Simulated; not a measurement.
# Mn2Sn: the cost of one run

Program: an electronic-structure code. Level of theory: DFT PBE, scalar-relativistic, plane waves, PAW. These are calculated values, not measurements.

1 further run of the same task is left out (set aside as unsound or not needed).

### 1 The structure to begin with

The structure is hexagonal, space group P6_3/mmc (No. 194). Conventional cell: a = 4.380 Å, b = 4.380 Å, c = 5.500 Å, α = 90.00°, β = 90.00°, γ = 120.00°. Around Mn (site symmetry -3m) lie 8 Mn at 2.75 to 2.88 Å and 6 Sn at 2.88 Å. Around Mn (site symmetry -6m2) lie 5 Sn at 2.53 to 2.75 Å and 6 Mn at 2.88 Å. Around Sn (site symmetry -6m2) lie 11 Mn at 2.53 to 2.88 Å.

As a file:

```cif
data_structure
_symmetry_space_group_name_H-M 'P6_3/mmc'
_symmetry_Int_Tables_number 194
_cell_length_a 4.3800
_cell_length_b 4.3800
_cell_length_c 5.5000
_cell_angle_alpha 90.000
_cell_angle_beta 90.000
_cell_angle_gamma 120.000
_cell_volume 91.38
loop_
_atom_site_label
_atom_site_type_symbol
_atom_site_symmetry_multiplicity
_atom_site_Wyckoff_symbol
_atom_site_fract_x
_atom_site_fract_y
_atom_site_fract_z
_atom_site_occupancy
Mn1 Mn 2 a 0.00000 0.00000 0.00000 1
Mn2 Mn 2 d 0.33333 0.66667 0.75000 1
Sn1 Sn 2 c 0.33333 0.66667 0.25000 1
```

### 2 Kmesh shifted: [6, 6, 4] shifted by half a step

input.yaml

```yaml
crystal:
  lattice:
    - [4.3799994507, 0.0, 0.0]
    - [-2.1899997253, 3.7931907929, 0.0]
    - [0.0, 0.0, 5.5]
  atoms:
    - { symbol: Mn, position: [0.0, 0.0, 0.0], spin: 3.34 }
    - { symbol: Mn, position: [0.0, 0.0, 0.5], spin: 3.34 }
    - { symbol: Mn, position: [0.3333333333, 0.6666666667, 0.75], spin: 3.08 }
    - { symbol: Mn, position: [0.6666666667, 0.3333333333, 0.25], spin: 3.08 }
    - { symbol: Sn, position: [0.3333333333, 0.6666666667, 0.25] }
    - { symbol: Sn, position: [0.6666666667, 0.3333333333, 0.75] }
basis:
  ecutwfc: 420
kpoints:
  mp_grid: { grid: [6, 6, 4], shift: [0.5, 0.5, 0.5] }
hamiltonian:
  xc: pbe
scf:
  occupations: { method: gaussian, width: 0.1 }
output:
  forces: true
  stress: true
  eigenvalues: true
  populations: true
magnetization:
  spin_polarized: true
```

Launch:

```bash
$ dft run input.yaml --threads 1 --pin off --max-ram 2560MiB --backend cpu --events-out ev --progress --plain --runs-dir out
```

Q: Estimate wall time and peak memory on 1 thread of AMD EPYC 9R45 (Zen 5), shared host.

About 11 s, with a peak of 0.64 GiB.
